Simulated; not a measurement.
# Monolayer ReS2 (1H type, a generated structure): relaxation and tunnelling images, part 2 of 3

The task: relax monolayer ReS2 (1H type, a generated structure) and compute the vacuum tail of its states by energy, as an STM tip samples it.

DFT PBE+D3(BJ), scalar-relativistic, plane waves, PAW. The steps go on from the part before.

## Step 4: Relaxing the atoms

Contents of input.yaml:

```yaml
crystal:
  lattice:
    - [3.2671568588, 0.0, 0.0]
    - [-1.6335784294, 2.8294408379, 0.0]
    - [0.0, 0.0, 19.9325411364]
  atoms:
    - { symbol: Re, position: [0.0, 0.0, 0.4999999988], spin: 0.33 }
    - { symbol: S, position: [0.3333333333, 0.6666666667, 0.5735616477] }
    - { symbol: S, position: [0.3333333333, 0.6666666667, 0.4264383523] }
basis:
  ecutwfc: 420.0
  fft_grid_basis: typed
kpoints:
  mp_grid: { grid: [9, 9, 1] }
hamiltonian:
  xc: pbe
  dispersion: d3bj
scf:
  occupations: { method: gaussian, width: 0.05 }
output:
  forces: true
  eigenvalues: true
  populations: true
efield:
  axis: 3
  dipole_correction: true
  ramp_width: 0.04
magnetization:
  spin_polarized: true
relax:
  adjacent_minimum: "off"
  f_tol: 0.04
  max_steps: 40
```

On the command line:

```
$ dft run input.yaml --threads 1 --pin off --max-ram 2211MiB --backend cpu --events-out ev --progress --plain --runs-dir out
```

Standard output:

```text
Warning: RAYON_NUM_THREADS=1 ignored (pool sized by the plan → 1); use --threads N
Engine: dft, x86_64-unknown-linux-gnu
Pseudopotentials: kind: paw
Pseudopotential: Re, paw, valence charge 15, recommended cutoff 420 eV (normal), Re.paw
Pseudopotential: S, paw, valence charge 6, recommended cutoff 420 eV (normal), S.paw
Functional definition: PBE
  parameter kappa = 0.804
  parameter beta = 0.06672455060314922
  exchange = pbe_x(kappa = kappa, mu = beta*pi^2/3)
  correlation = pbe_c(beta = beta)
Crystal: 3 atoms, lattice volume = 184.261 Å³
Basis set: ecut = 420 eV, 3655 PW (Γ), exchange–correlation on 48×48×270 points (8 copies of the dense FFT grid, shifted against one another)
Bands: 18, of which v1, the nominal top of the filled ones, is band 14 counted from 1 (13 counted from 0)
Symmetry: 6 space group operations
k-points: 12 of 81 (time reversal used)
Non-local potential: Re, projectors of the file, l = 0: 3, l = 1: 2, l = 2: 2, l = 3: 1
Non-local potential: S, projectors of the file, l = 0: 2, l = 1: 2, l = 2: 2
PAW form: soft (Blöchl's): semilocal exchange-correlation on the pseudo side does not see the compensation charge
PAW one-centre angular grid: Re, 590 points (default); XC on 64 Gauss nodes
PAW one-centre angular grid: S, 110 points (default); XC on 64 Gauss nodes
Initial density: superposition of atomic densities (neutral atoms: chi_scale 0, normalization atom)
Starting moments: Σ|m| = 0.33 μB on 1 of 3 sites
Initial wavefunctions: pseudopotential atomic-orbital guess
Functional: x = pbe(κ = 0.804, μ = 0.2195149727645171), c = pbe(β = 0.06672455060314922)
SCF iter   1: F=—  HF=-12674.064715 eV  |F-HF|=—  |Δ(HF+E_count)|=         —  Δρ=1.28e-2 (↑1.27e-2 ↓1.28e-2)  dr2=9.89e-1  dr2_m=1.05e-2  M=0.426 μB ∫|m|=0.428 μB  β_m=1.00  ethr=3.10e-3  p=0.000 e·Å  D=1.52e-13 V/Å  ΔV_dip=-0.00 eV  dr2_dipole=3.06e-8  V_vac-E_F(+/−)=4.67/4.67 eV  ⟨swp⟩=9.9  Hψ=3004  notcnv=0
Mixer restart at iter 1: flushing history
efield: sawtooth ramp at fractional position 0.9800 (placed from the atoms, in the widest stretch of the axis that holds none; the zero of the levels goes with the place), width 0.0400; the density the first Hamiltonian is built on has a dipole p = 0.000 e·Å; the dipole correction subtracts the counter field D = 1.52e-13 V/Å, which shifts the + side's vacuum level by -0.00 eV against the − side's; the planar-averaged density in the ramp window peaks in size at 4.8e-7 e/Å³
preconditioner: auto → LDOS  [metal: Δε(μ)=0.026 eV  Ē_g=9.083 eV  σ=0.050 eV  W_gap=0.29  n_scr=12 (ndim 8)  ℏωp=11.9 eV  f_vac=0.665  D(μ)=3.70/eV (n_scr^D=12)]
spin=Collinear: LDOS preconditioning applied to the charge; magnetization (m = ρ↑ − ρ↓) channel mixes plain (no charge-response kernel on spin).
SCF iter   2: F=—  HF=-12673.909716 eV  |F-HF|=—  |Δ(HF+E_count)|=   1.55e-1  Δρ=8.84e-3 (↑8.33e-3 ↓8.84e-3)  dr2=4.24e-1  dr2_m=1.64e-3  M=0.494 μB ∫|m|=0.497 μB  β_m=1.00  ethr=3.10e-3  p=-0.000 e·Å  D=-2.26e-5 V/Å  ΔV_dip=0.00 eV  dr2_dipole=2.23e-8  V_vac-E_F(+/−)=4.33/4.33 eV  ⟨swp⟩=2.0  Hψ=717  notcnv=0  defer=3  κ⁻¹=1.0e0(r=1)
preconditioner: auto → none  [insulator: Δε(μ)=0.084 eV  Ē_g=8.976 eV  σ=0.050 eV  W_gap=0.74  n_scr=12 (ndim 8)  ℏωp=11.9 eV  f_vac=0.668  D(μ)=1.22/eV (n_scr^D=6)  ε∞_Penn≈2.8]
density mixer auto → broyden: gapped, with few screened modes (density of states about μ 1.60 of a free-electron gas's, 12 screened modes)
SCF iter   3: F=—  HF=-12673.815505 eV  |F-HF|=—  |Δ(HF+E_count)|=   9.42e-2  Δρ=3.11e-3 (↑3.11e-3 ↓2.94e-3)  dr2=3.87e-2  dr2_m=1.12e-3  M=0.507 μB ∫|m|=0.522 μB  β_m=1.00  ethr=1.57e-3  p=0.000 e·Å  D=1.89e-4 V/Å  ΔV_dip=-0.00 eV  dr2_dipole=1.90e-6  V_vac-E_F(+/−)=4.15/4.15 eV  ⟨swp⟩=2.1  Hψ=729  notcnv=0  defer=5  κ⁻¹=7.9e-2(r=2)
SCF iter   4: F=—  HF=-12673.829360 eV  |F-HF|=—  |Δ(HF+E_count)|=         —  Δρ=2.15e-3 (↑2.15e-3 ↓2.04e-3)  dr2=1.54e-2  dr2_m=4.12e-4  M=0.523 μB ∫|m|=0.544 μB  β_m=1.00  ethr=1.43e-4  p=-0.000 e·Å  D=-3.24e-4 V/Å  ΔV_dip=0.01 eV  dr2_dipole=5.27e-6  V_vac-E_F(+/−)=4.09/4.08 eV  ⟨swp⟩=2.5  Hψ=812  notcnv=0  defer=8  κ⁻¹=7.9e-2(r=2)
SCF iter   5: F=—  HF=-12673.832894 eV  |F-HF|=—  |Δ(HF+E_count)|=   3.53e-3  Δρ=1.33e-3 (↑1.33e-3 ↓1.30e-3)  dr2=6.33e-3  dr2_m=1.92e-5  M=0.522 μB ∫|m|=0.546 μB  β_m=1.00  ethr=5.71e-5  p=0.001 e·Å  D=6.15e-4 V/Å  ΔV_dip=-0.01 eV  dr2_dipole=1.80e-5  V_vac-E_F(+/−)=4.06/4.07 eV  ⟨swp⟩=1.2  Hψ=455  notcnv=0  defer=8  κ⁻¹=4.5e-3(r=3)
SCF iter   6: F=—  HF=-12673.836780 eV  |F-HF|=—  |Δ(HF+E_count)|=   3.89e-3  Δρ=3.72e-4 (↑3.70e-4 ↓3.72e-4)  dr2=2.93e-3  dr2_m=7.14e-5  M=0.515 μB ∫|m|=0.541 μB  β_m=1.00  ethr=2.34e-5  p=-0.004 e·Å  D=-3.62e-3 V/Å  ΔV_dip=0.07 eV  dr2_dipole=6.98e-4  V_vac-E_F(+/−)=4.05/3.98 eV  ⟨swp⟩=2.6  Hψ=717  notcnv=0  defer=8  κ⁻¹=3.3e-3(r=4)
SCF iter   7: F=—  HF=-12673.836712 eV  |F-HF|=—  |Δ(HF+E_count)|=   6.77e-5  Δρ=2.61e-4 (↑2.44e-4 ↓2.61e-4)  dr2=1.38e-4  dr2_m=5.49e-5  M=0.513 μB ∫|m|=0.538 μB  β_m=1.00  ethr=1.08e-5  p=0.000 e·Å  D=3.99e-4 V/Å  ΔV_dip=-0.01 eV  dr2_dipole=8.30e-6  V_vac-E_F(+/−)=4.00/4.01 eV  ⟨swp⟩=1.9  Hψ=499  notcnv=0  defer=8  κ⁻¹=8.9e-5(r=5)
SCF iter   8: F=—  HF=-12673.837008 eV  |F-HF|=—  |Δ(HF+E_count)|=   2.96e-4  Δρ=8.42e-5 (↑8.15e-5 ↓8.42e-5)  dr2=1.95e-5  dr2_m=1.94e-6  M=0.509 μB ∫|m|=0.531 μB  β_m=1.00  ethr=5.10e-7  p=-0.000 e·Å  D=-6.10e-5 V/Å  ΔV_dip=0.00 eV  dr2_dipole=2.98e-7  V_vac-E_F(+/−)=4.01/4.00 eV  ⟨swp⟩=2.3  Hψ=723  notcnv=0  defer=8  κ⁻¹=1.9e-5(r=6)
SCF iter   9: F=—  HF=-12673.837044 eV  |F-HF|=—  |Δ(HF+E_count)|=   3.57e-5  Δρ=4.64e-5 (↑4.50e-5 ↓4.64e-5)  dr2=5.96e-6  dr2_m=7.27e-8  M=0.509 μB ∫|m|=0.532 μB  β_m=1.00  ethr=7.21e-8  p=0.000 e·Å  D=2.68e-5 V/Å  ΔV_dip=-0.00 eV  dr2_dipole=2.07e-8  V_vac-E_F(+/−)=4.01/4.01 eV  ⟨swp⟩=2.4  Hψ=680  notcnv=0  defer=8  κ⁻¹=5.5e-6(r=7)
SCF iter  10: F=—  HF=-12673.837060 eV  |F-HF|=—  |Δ(HF+E_count)|=   1.57e-5  Δρ=2.10e-5 (↑2.10e-5 ↓1.76e-5)  dr2=1.13e-6  dr2_m=1.57e-7  M=0.510 μB ∫|m|=0.533 μB  β_m=1.00  ethr=2.21e-8  p=0.000 e·Å  D=6.11e-6 V/Å  ΔV_dip=-0.00 eV  dr2_dipole=1.27e-9  V_vac-E_F(+/−)=4.01/4.01 eV  ⟨swp⟩=6.0  Hψ=2033  notcnv=0  κ⁻¹=4.7e-7(r=8)
SCF iter  11: F=-12673.837060 eV  HF=-12673.837060 eV  |F-HF|=1.45e-7  |Δ(HF+E_count)|=   2.59e-7  Δρ=6.17e-6 (↑5.42e-6 ↓6.17e-6)  dr2=1.82e-7  dr2_m=1.03e-8  M=0.510 μB ∫|m|=0.533 μB  ethr=4.20e-9  p=0.000 e·Å  D=2.00e-6 V/Å  ΔV_dip=-0.00 eV  dr2_dipole=2.94e-10  V_vac-E_F(+/−)=4.01/4.01 eV  ⟨swp⟩=4.5  Hψ=1485  notcnv=0
SCF 1 converged in 11 iterations: F = -12673.837060 eV  dr2 = 1.82e-7
relax step   1: F+E_penalty+E_count = -12673.83706024 eV  Δ(F+E_penalty+E_count) = +0.000e0 eV  max|allowed force component| = 1.867e-2 eV/Å  Δτ_max = 0.0000 Å  (11 SCF iters, dr2 threshold 4.00e-5 eV, accepted)
Initial density: handed on by an earlier stage of this run
Starting moments: Σ|m| = 0.33 μB on 1 of 3 sites; this step starts from the density that it was given
Initial wavefunctions: those handed on with the density
iter 1 solved again at ethr=4.89e-10 eV; its pass at ethr=3.10e-3 eV (dr2=1.32e-7 eV) is discarded
SCF iter   1: F=—  HF=-12673.837060 eV  |F-HF|=—  |Δ(HF+E_count)|=         —  Δρ=5.10e-6 (↑4.31e-6 ↓5.10e-6)  dr2=1.32e-7  dr2_m=8.58e-9  M=0.510 μB ∫|m|=0.533 μB  β_m=1.00  ethr=4.89e-10  p=0.000 e·Å  D=2.00e-6 V/Å  ΔV_dip=-0.00 eV  dr2_dipole=2.93e-10  V_vac-E_F(+/−)=4.01/4.01 eV  ⟨swp⟩=1.0  Hψ=1440  notcnv=0
efield: sawtooth ramp at fractional position 0.9800 (handed on by an earlier solve), width 0.0400; the density the first Hamiltonian is built on has a dipole p = 0.000 e·Å; the dipole correction subtracts the counter field D = 2.00e-6 V/Å, which shifts the + side's vacuum level by -0.00 eV against the − side's; the planar-averaged density in the ramp window peaks in size at 7.7e-7 e/Å³
preconditioner: auto → none  [insulator: Δε(μ)=0.187 eV  Ē_g=8.810 eV  σ=0.050 eV  W_gap=0.94  n_scr=12 (ndim 8)  ℏωp=11.9 eV  f_vac=0.674  D(μ)=0.74/eV (n_scr^D=4)  ε∞_Penn≈2.8]
SCF iter   2: F=—  HF=-12673.837060 eV  |F-HF|=—  |Δ(HF+E_count)|=   6.52e-8  Δρ=2.63e-6 (↑2.63e-6 ↓2.52e-6)  dr2=3.08e-8  dr2_m=1.12e-9  M=0.510 μB ∫|m|=0.533 μB  β_m=1.00  ethr=4.89e-10  p=-0.000 e·Å  D=-5.19e-6 V/Å  ΔV_dip=0.00 eV  dr2_dipole=1.35e-9  V_vac-E_F(+/−)=4.01/4.01 eV  ⟨swp⟩=2.0  Hψ=577  notcnv=0  κ⁻¹=1.0e0(r=1)
density mixer auto → broyden: gapped, with few screened modes (density of states about μ 1.42 of a free-electron gas's, 12 screened modes)
iter 3 did not close the SCF: its close was put off for a magnetic moment that had not settled (scf_convergence_deferred on its scf_iter line)
SCF iter   3: F=-12673.837060 eV  HF=-12673.837060 eV  |F-HF|=2.11e-8  |Δ(HF+E_count)|=   1.24e-7  Δρ=3.12e-6 (↑2.96e-6 ↓3.12e-6)  dr2=6.73e-8  dr2_m=3.30e-9  M=0.510 μB ∫|m|=0.533 μB  β_m=1.00  ethr=1.14e-10  p=0.000 e·Å  D=1.24e-5 V/Å  ΔV_dip=-0.00 eV  dr2_dipole=8.28e-9  V_vac-E_F(+/−)=4.01/4.01 eV  ⟨swp⟩=3.8  Hψ=1699  notcnv=0  κ⁻¹=6.2e-1(r=2)
iter 4 did not close the SCF: its close was put off for a magnetic moment that had not settled (scf_convergence_deferred on its scf_iter line)
SCF iter   4: F=-12673.837060 eV  HF=-12673.837060 eV  |F-HF|=3.63e-8  |Δ(HF+E_count)|=   1.96e-8  Δρ=2.61e-6 (↑2.42e-6 ↓2.61e-6)  dr2=3.05e-8  dr2_m=2.05e-9  M=0.510 μB ∫|m|=0.533 μB  β_m=1.00  ethr=1.14e-10  p=-0.000 e·Å  D=-2.53e-6 V/Å  ΔV_dip=0.00 eV  dr2_dipole=3.35e-10  V_vac-E_F(+/−)=4.01/4.01 eV  ⟨swp⟩=3.4  Hψ=1471  notcnv=0  κ⁻¹=1.8e-2(r=3)
iter 5 did not close the SCF: its close was put off for a magnetic moment that had not settled (scf_convergence_deferred on its scf_iter line)
SCF iter   5: F=-12673.837060 eV  HF=-12673.837060 eV  |F-HF|=5.03e-9  |Δ(HF+E_count)|=   3.77e-8  Δρ=1.44e-6 (↑1.42e-6 ↓1.44e-6)  dr2=1.47e-8  dr2_m=2.53e-10  M=0.510 μB ∫|m|=0.533 μB  β_m=1.00  ethr=1.13e-10  p=0.000 e·Å  D=1.85e-7 V/Å  ΔV_dip=-0.00 eV  dr2_dipole=1.16e-12  V_vac-E_F(+/−)=4.01/4.01 eV  ⟨swp⟩=3.4  Hψ=1302  notcnv=0  κ⁻¹=2.1e-3(r=4)
SCF iter   6: F=-12673.837060 eV  HF=-12673.837060 eV  |F-HF|=1.01e-9  |Δ(HF+E_count)|=   1.25e-8  Δρ=3.29e-7 (↑3.29e-7 ↓2.88e-7)  dr2=1.80e-10  dr2_m=7.89e-11  M=0.510 μB ∫|m|=0.533 μB  ethr=5.45e-11  p=0.000 e·Å  D=9.73e-8 V/Å  ΔV_dip=-0.00 eV  dr2_dipole=5.33e-13  V_vac-E_F(+/−)=4.01/4.01 eV  ⟨swp⟩=3.0  Hψ=1454  notcnv=0
SCF 2 converged in 6 iterations: F = -12673.837060 eV  dr2 = 1.80e-10
relax step   2: F+E_penalty+E_count = -12673.83706031 eV  Δ(F+E_penalty+E_count) = -7.482e-8 eV  max|allowed force component| = 1.871e-2 eV/Å  Δτ_max = 0.0000 Å  (6 SCF iters, accepted)
SCF converged after 6 iterations
Stability not checked: this state was not tested for a lower state beside it, because the mixer in use, unlike msr1, does not test its closes by its own steps (another_mixer; see scf.mixing.algorithm and scf.lower_state_search)
Magnetization: 0.5097 μB (13.7548 up, 13.2452 down)
Absolute magnetization: 0.5326 μB (∫|ρ↑−ρ↓|, with the PAW one-centre terms)
Spin contamination: 0.0016 ħ² per cell (⟨S²⟩ above its minimum at these occupations)
Per-site moments (μB) at R_I (Å): [(0.34469939528831745, 0.985525776540247), (0.017555091664794943, 0.9855257886509105), (0.017555055504464626, 0.985525776540247)]
Free energy (F): -12673.837060 eV
Harris-Foulkes:  -12673.837060 eV  (|F-HF|=1.01e-9)
Internal energy: -12673.836137 eV  (E = F + TS)
E sigma→0 (E₀):  -12673.836598 eV
Entropy (-TS):   -0.000924 eV (-0.308 meV/atom)
Fermi energy:    0.837558 eV
Dipole field:    D = -0.000001 V/Å  (p = -0.000001 e·Å, saw-weighted, corrected)
Work function:   Φ+ = 4.0107 eV   Φ− = 4.0107 eV
Levels:          The Fermi level and band energies are counted from a zero that moves with the ramp; work functions are not
--- Per-component energies (eV) ---
  E_band       = -531.521863
  E_kinetic    = 755.130772
  E_local      = -16867.373854  (includes V_loc(G=0)·N_el)
  E_nonlocal   = 107.335910
  E_hartree    = 8052.406179
  E_xc         = -597.364610
  E_vxc        = -477.973570  (∫ρ·V_xc dr)
  E_paw        = -9859.968544  (= ΣΔE_a)
  E_vpaw       = -153.452896  (= ΣTr[D̂ρ^β])
  E_aug_tail   = -0.000074  (compensation charges beyond the density's cutoff)
  E_efield     = 0.000000  (sawtooth field / dipole correction)
  E_vefield    = 0.000000  (∫n·V_field dr)
  E_ewald      = 5736.842862
  E_disp       = -0.844777  (pairwise vdW)
  E_smearing   = -0.000924  (= −TS)
  E_closure    = 0.000000  (closes the sum)
  Σ components = -12673.837060   (vs F -12673.837060, Δ=0.00e0)
--- Forces (eV/Å), atoms counted from 1 ---
  atom   1  Re    -0.00000000     0.00000000     0.00000078
  atom   2  S      0.00000000     0.00000000     0.01870852
  atom   3  S      0.00000000     0.00000000    -0.01870938
  max |Σ_I F_I| component: 8.16e-8 eV/Å
--- Band table (eV; the first three rows and the last of 24) ---
  k-point 0 ↑: bands = ["-80.6386", "-42.5712", "-42.5598", "-42.5598", "-15.7712", "-13.8522", "-7.1624", "-4.6327", "-4.6327", "-3.3598", "-3.3598", "-2.5101", "-0.9697", "1.3940", "1.3940", "1.8458", "1.8458", "3.7734"]
  k-point 1 ↑: bands = ["-80.6377", "-42.5815", "-42.5675", "-42.5649", "-15.5914", "-13.7955", "-6.9653", "-5.0095", "-4.4480", "-3.8932", "-3.6091", "-2.1887", "-1.1759", "1.2305", "1.5025", "1.6287", "1.7226", "4.3879"]
  k-point 2 ↑: bands = ["-80.6355", "-42.6360", "-42.5780", "-42.5582", "-15.1036", "-13.6434", "-6.5741", "-5.6747", "-4.6909", "-4.1269", "-3.9494", "-2.1955", "-1.8288", "1.1716", "1.1824", "1.4528", "2.4072", "5.1521"]
  k-point 11 ↓: bands = ["-80.4182", "-42.3851", "-42.3632", "-42.3413", "-13.6260", "-13.1356", "-6.7047", "-6.3714", "-5.4168", "-4.9205", "-4.0636", "-3.0082", "-1.2819", "-0.1702", "2.4465", "2.5732", "3.7320", "5.7210"]
--- Relaxed structure (2 steps of the walk, 2 accepted, 0 SCFs on fresh bases) ---
  F+E_penalty+E_count = -12673.83706031 eV   max|allowed force component| = 1.871e-2 eV/Å
  atoms:
    - { symbol: Re, position: [0.0, -2.8783559898885975e-17, 0.4999999988] }
    - { symbol: S, position: [0.3333333333333333, 0.6666666666666666, 0.5735616477] }
    - { symbol: S, position: [0.3333333333333333, 0.6666666666666666, 0.4264383523] }
--- Löwdin populations: 3 sites ---
  site symbol       q [e]    m [muB]
     0     Re     14.5333     0.4491
     1      S      6.1025     0.0274
     2      S      6.1025     0.0274
  spilling = 0.009691 (of n_electrons = 27.000000)
```

Run time: 13 s. Hardware: 1 thread of Intel Xeon 6975P-C (Granite Rapids), shared host; peak memory 0.47 GiB.

Relaxation path:

| step | E - E(step 1) (eV/cell) | largest force component (eV/Å) |
| --- | --- | --- |
| 1 | 0.0000 | 0.0187 |
| 2 | 0.0000 | 0.0187 |

Step 1 is the start.

Read from this run: work function 4.01 eV.

(Continued in part 3 of 3.)
